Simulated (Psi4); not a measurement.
# CAM-B3LYP/6-311+G(d,p) run of CH2BClN− (SMILES N#C[BH2-]Cl)

What is the vertical ionisation energy of CH2BClN− at CAM-B3LYP/6-311+G**? The job is set up through a QCSchema input.

The calculation is run with Psi4 1.11.

3 further runs of the same task are left out: 3 set aside as unsound or not needed.

### Step 1. Starting point

CH2BClN−: 6 atoms, total charge -1, spin state singlet. As SMILES, `N#C[BH2-]Cl`. The shape is that of a GFN2-xTB optimisation.

Bond lengths: N1–C2 1.154 Å, C2–B3 1.552 Å, B3–Cl4 1.902 Å, B3–H5 1.204 Å, B3–H6 1.204 Å. Angles: N1–C2–B3 178.4°, C2–B3–Cl4 106.9°, C2–B3–H5 110.9°, C2–B3–H6 110.9°, Cl4–B3–H5 107.2°, Cl4–B3–H6 107.2°, H5–B3–H6 113.4°.

### Step 2. Energy and gradient at CAM-B3LYP/6-311+G(d,p)

File job.json:

```json
{
 "schema_name": "qcschema_input",
 "schema_version": 1,
 "molecule": {
  "schema_name": "qcschema_molecule",
  "schema_version": 2,
  "symbols": ["N", "C", "B", "Cl", "H", "H"],
  "geometry": [1.41434662, -3.68271717, 1.51852722, 0.76959096, -1.74208182, 0.76227772, -0.02800574, 0.90054898, -0.2277309, -3.31883151, 0.54216243, -1.62990768, 1.34648656, 1.58827701, -1.90484393, -0.18358689, 2.39381057, 1.48169646],
  "molecular_charge": -1,
  "molecular_multiplicity": 1,
  "fix_symmetry": "c1",
  "fix_com": true,
  "fix_orientation": true
 },
 "driver": "gradient",
 "model": {
  "method": "cam-b3lyp",
  "basis": "6-311+G**"
 },
 "keywords": {
  "puream": true,
  "e_convergence": 1e-09,
  "d_convergence": 1e-08,
  "scf_type": "pk",
  "dft_radial_points": 99,
  "dft_spherical_points": 590,
  "scf_properties": ["MULLIKEN_CHARGES", "WIBERG_LOWDIN_INDICES", "MAYER_INDICES"]
 }
}
```

Started as:

```
$ psi4 --qcschema job.json -n 1 --memory 1600MB
```

stdout:

```text
Psi4 1.11 release

gradient() will perform analytic gradient computation.

   => Loading Basis Set <=

    Name: 6-311+G**
    Role: ORBITAL
    Keyword: BASIS

         ---------------------------------------------------------
                                   SCF
                              RKS Reference
                        1 Threads,   1525 MiB Core
         ---------------------------------------------------------

  ==> Geometry <==

    Molecular point group: c1
    Full point group: C1

    Geometry (in Bohr), charge = -1, multiplicity = 1:

       Center              X                  Y                   Z               Mass
    ------------   -----------------  -----------------  -----------------  -----------------
         N            1.414346620000    -3.682717170000     1.518527220000    14.003074004430
         C            0.769590960000    -1.742081820000     0.762277720000    12.000000000000
         B           -0.028005740000     0.900548980000    -0.227730900000    11.009305360000
         CL          -3.318831510000     0.542162430000    -1.629907680000    34.968852682000
         H            1.346486560000     1.588277010000    -1.904843930000     1.007825032230
         H           -0.183586890000     2.393810570000     1.481696460000     1.007825032230

  Running in c1 symmetry.

  Rotational constants: A =      0.34814  B =      0.09276  C =      0.07457 [cm^-1]
  Rotational constants: A =  10437.07594  B =   2780.85812  C =   2235.43959 [MHz]
  Nuclear repulsion =  112.953645730134340

  Charge       = -1
  Multiplicity = 1
  Electrons    = 38
  Nalpha       = 19
  Nbeta        = 19

  ==> Algorithm <==

  SCF Algorithm Type is PK.
  DIIS enabled.
  MOM disabled.
  Fractional occupation disabled.
  Guess Type is SAD.
  Energy threshold   = 1.00e-09
  Density threshold  = 1.00e-08
  Integral threshold = 1.00e-12

  ==> Primary Basis <==

  Basis Set: 6-311+G**
    Blend: 6-311+G**
    Number of shells: 52
    Number of basis functions: 108
    Number of Cartesian functions: 112
    Spherical Harmonics?: true
    Max angular momentum: 2

  ==> DFT Potential <==

   => LibXC <=

    Version 7.1.2

   => Composite Functional: CAM-B3LYP <=

    CAM-B3LYP Hyb-GGA Exchange-Correlation Functional

    Deriv               =              1
    GGA                 =           TRUE
    Meta                =          FALSE

    Exchange Hybrid     =           TRUE
    MP2 Hybrid          =          FALSE

   => Exchange Functionals <=

    0.3500         Becke 88 [omega = 0.3300]
    0.4600   Short-range recipe for B88 functional - erf [omega = 0.3300]

   => Exact (HF) Exchange <=

    0.4600            HF,LR [omega = 0.3300]
    0.1900               HF

   => Correlation Functionals <=

    0.1900   Vosko, Wilk & Nusair (VWN5)
    0.8100   Lee, Yang & Parr

   => LibXC Density Thresholds  <==

    XC_HYB_GGA_XC_CAM_B3LYP:  1.00E-14

   => Molecular Quadrature <=

    Radial Scheme          =       TREUTLER
    Pruning Scheme         =           NONE
    Nuclear Scheme         =       TREUTLER

    Blocking Scheme        =         OCTREE
    BS radius alpha        =              1
    Pruning alpha          =              1
    Radial Points          =             99
    Spherical Points       =            590
    Total Points           =         338357
    Total Blocks           =           2510
    Max Points             =            256
    Max Functions          =            103
    Weights Tolerance      =       1.00E-15

  ==> Integral Setup <==

  Using in-core PK algorithm.
   Calculation information:
      Number of atoms:                   6
      Number of AO shells:              52
      Number of primitives:             95
      Number of atomic orbitals:       112
      Number of basis functions:       108

      Integral cutoff                 1.00e-12
      Number of threads:                 1

  Performing in-core PK
  Using 51976323 doubles for integral storage.
  We computed 841647 shell quartets total.
  Whereas there are 950131 unique shell quartets.

  Computing range-separated integrals for PK
  We computed 841647 wK shell quartets total.
  Whereas there are 950131 wK unique shell quartets.

  ==> DiskJK: Disk-Based J/K Matrices <==

    J tasked:                  Yes
    K tasked:                  Yes
    wK tasked:                 Yes
    Omega:               3.300E-01
    Memory [MiB]:             1037
    Schwarz Cutoff:          1E-12

  Cached 12.5% of DFT collocation blocks in 0.102 [GiB].

  Minimum eigenvalue in the overlap matrix is 5.3622415291E-04.
  Reciprocal condition number of the overlap matrix is 6.6735869887E-05.
    Using symmetric orthogonalization.

  ==> Pre-Iterations <==

  SCF Guess: Superposition of Atomic Densities via on-the-fly atomic UHF (no occupation information).

   -------------------------
    Irrep   Nso     Nmo
   -------------------------
     A        108     108
   -------------------------
    Total     108     108
   -------------------------

  ==> Iterations <==

                        Total Energy        Delta E     RMS |[F,P]|

   @RKS iter SAD:  -578.18000495327158   -5.78180e+02   0.00000e+00
   @RKS iter   1:  -579.01034033051519   -8.30335e-01   5.75879e-03 ADIIS/DIIS
   @RKS iter   2:  -579.09428956228987   -8.39492e-02   4.70471e-03 ADIIS/DIIS
   @RKS iter   3:  -579.21230910917814   -1.18020e-01   1.28639e-03 ADIIS/DIIS
   @RKS iter   4:  -579.21972662597830   -7.41752e-03   3.60092e-04 ADIIS/DIIS
   @RKS iter   5:  -579.22040224734917   -6.75621e-04   5.80785e-05 DIIS
   @RKS iter   6:  -579.22042536503227   -2.31177e-05   1.40522e-05 DIIS
   @RKS iter   7:  -579.22042682343101   -1.45840e-06   3.89365e-06 DIIS
   @RKS iter   8:  -579.22042695511561   -1.31685e-07   5.23612e-07 DIIS
   @RKS iter   9:  -579.22042695811638   -3.00076e-09   2.02881e-07 DIIS
   @RKS iter  10:  -579.22042695847199   -3.55612e-10   5.49433e-08 DIIS
   @RKS iter  11:  -579.22042695850564   -3.36513e-11   1.31345e-08 DIIS
   @RKS iter  12:  -579.22042695850837   -2.72848e-12   3.31861e-09 DIIS
  Energy and wave function converged.

  ==> Post-Iterations <==

   Electrons on quadrature grid:
      Ntotal   =   37.9999998973 ; deviation = -1.027e-07

    Orbital Energies [Eh]
    ---------------------

    Doubly Occupied:

       1A   -101.402374     2A    -14.199278     3A    -10.081956
       4A     -9.320271     5A     -7.082935     6A     -7.077506
       7A     -7.077419     8A     -6.631870     9A     -0.805388
      10A     -0.697150    11A     -0.469975    12A     -0.313161
      13A     -0.275467    14A     -0.266638    15A     -0.254787
      16A     -0.212827    17A     -0.206426    18A     -0.173694
      19A     -0.157342

    Virtual:

      20A      0.155523    21A      0.165128    22A      0.176338
      23A      0.178289    24A      0.215839    25A      0.233582
      26A      0.241120    27A      0.247665    28A      0.253280
      29A      0.255881    30A      0.268265    31A      0.284448
      32A      0.307420    33A      0.332804    34A      0.348200
      35A      0.372258    36A      0.374311    37A      0.411234
      38A      0.413191    39A      0.414822    40A      0.431810
      41A      0.486043    42A      0.558652    43A      0.568412
      44A      0.612780    45A      0.660019    46A      0.695016
      47A      0.712067    48A      0.767619    49A      0.786045
      50A      0.808456    51A      0.809657    52A      0.811341
      53A      0.911201    54A      1.001114    55A      1.017533
      56A      1.020273    57A      1.085278    58A      1.125448
      59A      1.129402    60A      1.138819    61A      1.144499
      62A      1.195405    63A      1.281343    64A      1.298880
      65A      1.320756    66A      1.349553    67A      1.357024
      68A      1.485351    69A      1.556438    70A      1.574277
      71A      1.635768    72A      1.685589    73A      1.741400
      74A      1.862247    75A      1.876065    76A      2.004808
      77A      2.124798    78A      2.215678    79A      2.297187
      80A      2.325543    81A      2.340375    82A      2.370950
      83A      2.490720    84A      2.572145    85A      2.572754
      86A      2.682762    87A      2.818377    88A      2.823719
      89A      2.867891    90A      2.993794    91A      3.059681
      92A      3.088001    93A      3.123200    94A      3.140074
      95A      3.145686    96A      3.293660    97A      3.696908
      98A      4.233980    99A      4.239562   100A      4.818961
     101A      9.984856   102A     14.872995   103A     24.345517
     104A     26.154089   105A     26.216313   106A     26.599932
     107A     36.068024   108A    215.897822

    Final Occupation by Irrep:
              A
    DOCC [    19 ]
    NA   [    19 ]
    NB   [    19 ]

  @RKS Final Energy:  -579.22042695850837

   => Energetics <=

    Nuclear Repulsion Energy =            112.9536457301343404
    One-Electron Energy =               -1027.4013435316385312
    Two-Electron Energy =                 369.3920892265696239
    DFT Exchange-Correlation Energy =     -34.1648183835738664
    Empirical Dispersion Energy =           0.0000000000000000
    VV10 Nonlocal Energy =                  0.0000000000000000
    Total Energy =                       -579.2204269585084830

Computation Completed

Properties will be evaluated at   0.000000,   0.000000,   0.000000 [a0]

Properties computed using the SCF density matrix

 Multipole Moments:

 ------------------------------------------------------------------------------------
     Multipole            Electronic (a.u.)      Nuclear  (a.u.)        Total (a.u.)
 ------------------------------------------------------------------------------------

 L = 1.  Multiply by 2.5417464519 to convert [e a0] to [Debye]
 Dipole X            :         41.5546125          -40.8792926            0.6753199
 Dipole Y            :         19.4627811          -18.5299173            0.9328637
 Dipole Z            :         14.1492441          -14.0668757            0.0823685
 Magnitude           :                                                    1.1545892

 ------------------------------------------------------------------------------------
  Mulliken Charges: (a.u.)
   Center  Symbol    Alpha    Beta     Spin     Total
       1     N     3.73434  3.73434  0.00000 -0.46868
       2     C     2.96272  2.96272  0.00000  0.07457
       3     B     2.57000  2.57000  0.00000 -0.14000
       4    CL     8.66925  8.66925  0.00000 -0.33851
       5     H     0.53185  0.53185  0.00000 -0.06369
       6     H     0.53185  0.53185  0.00000 -0.06369

   Total alpha = 19.00000, Total beta = 19.00000, Total charge = -1.00000

  Mayer Bond Indices:

  Irrep: 1 Size: 6 x 6

                 1                   2                   3                   4                   5

    1     0.00000000000000     2.72290069447267    -0.01304001110398     0.03316761904207     0.01380129833326
    2     2.72290069447267     0.00000000000000     0.79114089883886    -0.05486581385901    -0.03952794012918
    3    -0.01304001110398     0.79114089883886     0.00000000000000     0.78745104023182     1.03478072193259
    4     0.03316761904207    -0.05486581385901     0.78745104023182     0.00000000000000    -0.04178300203291
    5     0.01380129833326    -0.03952794012918     1.03478072193259    -0.04178300203291     0.00000000000000
    6     0.01381249662705    -0.03958479279303     1.03478566293812    -0.04173428088878    -0.00951794630397

                 6

    1     0.01381249662705
    2    -0.03958479279303
    3     1.03478566293812
    4    -0.04173428088878
    5    -0.00951794630397
    6     0.00000000000000

  Atomic Valences:

 #  #
 Irrep: 1
      1:    2.770642097371061
      2:    3.380063046530319
      3:    3.635118312837419
      4:    0.682235562493190
      5:    0.957753131799786
      6:    0.957761139579391

  Wiberg Bond Indices using Orthogonal Lowdin Orbitals:

  Irrep: 1 Size: 6 x 6

                 1                   2                   3                   4                   5

    1     0.00000000000000     3.28187134926400     0.21262108615573     0.04766494580733     0.02520218272320
    2     3.28187134926400     0.00000000000000     1.07803425747342     0.15872843666706     0.07956020829462
    3     0.21262108615573     1.07803425747342     0.00000000000000     1.27525011510691     0.87354130971460
    4     0.04766494580733     0.15872843666706     1.27525011510691     0.00000000000000     0.05440329428493
    5     0.02520218272320     0.07956020829462     0.87354130971460     0.05440329428493     0.00000000000000
    6     0.02524919204953     0.07958313242753     0.87346643561883     0.05438521987970     0.01997710081066

                 6

    1     0.02524919204953
    2     0.07958313242753
    3     0.87346643561883
    4     0.05438521987970
    5     0.01997710081066
    6     0.00000000000000

  Atomic Valences:

 #  #
 Irrep: 1
      1:    3.592608755999790
      2:    4.677777384126629
      3:    4.312913204069491
      4:    1.590432011745941
      5:    1.052684095828016
      6:    1.052661080786258

	total time  =         15 seconds =       0.25 minutes

         ------------------------------------------------------------
                                   SCF GRAD
         ------------------------------------------------------------

  ==> Geometry <==

    Molecular point group: c1
    Full point group: C1

    Geometry (in Bohr), charge = -1, multiplicity = 1:

       Center              X                  Y                   Z               Mass
    ------------   -----------------  -----------------  -----------------  -----------------
         N            1.414346620000    -3.682717170000     1.518527220000    14.003074004430
         C            0.769590960000    -1.742081820000     0.762277720000    12.000000000000
         B           -0.028005740000     0.900548980000    -0.227730900000    11.009305360000
         CL          -3.318831510000     0.542162430000    -1.629907680000    34.968852682000
         H            1.346486560000     1.588277010000    -1.904843930000     1.007825032230
         H           -0.183586890000     2.393810570000     1.481696460000     1.007825032230

  Nuclear repulsion =  112.953645730134340

  ==> Basis Set <==

  Basis Set: 6-311+G**
    Blend: 6-311+G**
    Number of shells: 52
    Number of basis functions: 108
    Number of Cartesian functions: 112
    Spherical Harmonics?: true
    Max angular momentum: 2

  ==> DirectJKGrad: Integral-Direct SCF Gradients <==

    Gradient:                    1
    J tasked:                  Yes
    K tasked:                  Yes
    wK tasked:                 Yes
    Omega:               3.300E-01
    Integrals threads:           1
    Schwarz Cutoff:          1E-12

  ==> DFT Potential <==

   => LibXC <=

    Version 7.1.2

   => Composite Functional: CAM-B3LYP <=

    CAM-B3LYP Hyb-GGA Exchange-Correlation Functional

    Deriv               =              1
    GGA                 =           TRUE
    Meta                =          FALSE

    Exchange Hybrid     =           TRUE
    MP2 Hybrid          =          FALSE

   => Exchange Functionals <=

    0.3500         Becke 88 [omega = 0.3300]
    0.4600   Short-range recipe for B88 functional - erf [omega = 0.3300]

   => Exact (HF) Exchange <=

    0.4600            HF,LR [omega = 0.3300]
    0.1900               HF

   => Correlation Functionals <=

    0.1900   Vosko, Wilk & Nusair (VWN5)
    0.8100   Lee, Yang & Parr

   => LibXC Density Thresholds  <==

    XC_HYB_GGA_XC_CAM_B3LYP:  1.00E-14

   => Molecular Quadrature <=

    Radial Scheme          =       TREUTLER
    Pruning Scheme         =           NONE
    Nuclear Scheme         =       TREUTLER

    Blocking Scheme        =         OCTREE
    BS radius alpha        =              1
    Pruning alpha          =              1
    Radial Points          =             99
    Spherical Points       =            590
    Total Points           =         338357
    Total Blocks           =           2510
    Max Points             =            256
    Max Functions          =            103
    Weights Tolerance      =       1.00E-15

  -Total Gradient:
     Atom            X                  Y                   Z
    ------   -----------------  -----------------  -----------------
       1       -0.000601693712     0.001392524931    -0.000560853607
       2       -0.007055481857     0.010529025852    -0.005762507845
       3        0.001415214144    -0.009378224846     0.002847116823
       4        0.011139451124    -0.000826016012     0.005225923724
       5       -0.002552056717    -0.000816110812    -0.000686196365
       6       -0.002344634236    -0.000892163168    -0.001065290565

	total time  =          7 seconds =       0.12 minutes

    Psi4 run time: 0:00:21.69
```

The result, in JSON:

```text
{
 "driver": "gradient",
 "model": {
  "method": "cam-b3lyp",
  "basis": "6-311+G**"
 },
 "success": true,
 "return_result": [-0.0006016937122178545, 0.0013925249311012577, -0.0005608536066354641, -0.007055481856620943, 0.010529025851839069, -0.005762507844984749, 0.0014152141437766622, -0.009378224845706154, 0.002847116822547799, 0.011139451124337646, -0.0008260160122097833, 0.005225923724012378, -0.0025520567174661946, -0.0008161108122480207, -0.0006861963654229558, -0.0023446342361096387, -0.0008921631676952202, -0.0010652905654436468],
 "properties": {
  "calcinfo_nbasis": 108,
  "calcinfo_nmo": 108,
  "calcinfo_nalpha": 19,
  "calcinfo_nbeta": 19,
  "calcinfo_natom": 6,
  "nuclear_repulsion_energy": 112.95364573013434,
  "return_energy": -579.2204269585084,
  "return_gradient": [-0.0006016937122178545, 0.0013925249311012577, -0.0005608536066354641, -0.007055481856620943, 0.010529025851839069, -0.005762507844984749, 0.0014152141437766622, -0.009378224845706154, 0.002847116822547799, 0.011139451124337646, -0.0008260160122097833, 0.005225923724012378, -0.0025520567174661946, -0.0008161108122480207, -0.0006861963654229558, -0.0023446342361096387, -0.0008921631676952202, -0.0010652905654436468],
  "scf_one_electron_energy": -1027.4013435316385,
  "scf_two_electron_energy": 369.3920892265696,
  "scf_xc_energy": -34.164818383573866,
  "scf_dipole_moment": [0.6753199030909514, 0.9328637491270086, 0.08236847644153933],
  "scf_total_energy": -579.2204269585084,
  "scf_total_gradient": [-0.0006016937122178545, 0.0013925249311012577, -0.0005608536066354641, -0.007055481856620943, 0.010529025851839069, -0.005762507844984749, 0.0014152141437766622, -0.009378224845706154, 0.002847116822547799, 0.011139451124337646, -0.0008260160122097833, 0.005225923724012378, -0.0025520567174661946, -0.0008161108122480207, -0.0006861963654229558, -0.0023446342361096387, -0.0008921631676952202, -0.0010652905654436468],
  "scf_iterations": 12
 }
}
```

Wall time 23 s (1 thread of Intel Xeon 6975P-C (Granite Rapids), shared host); peak memory 0.72 GiB.

(Part 1 of 2 ends here.)
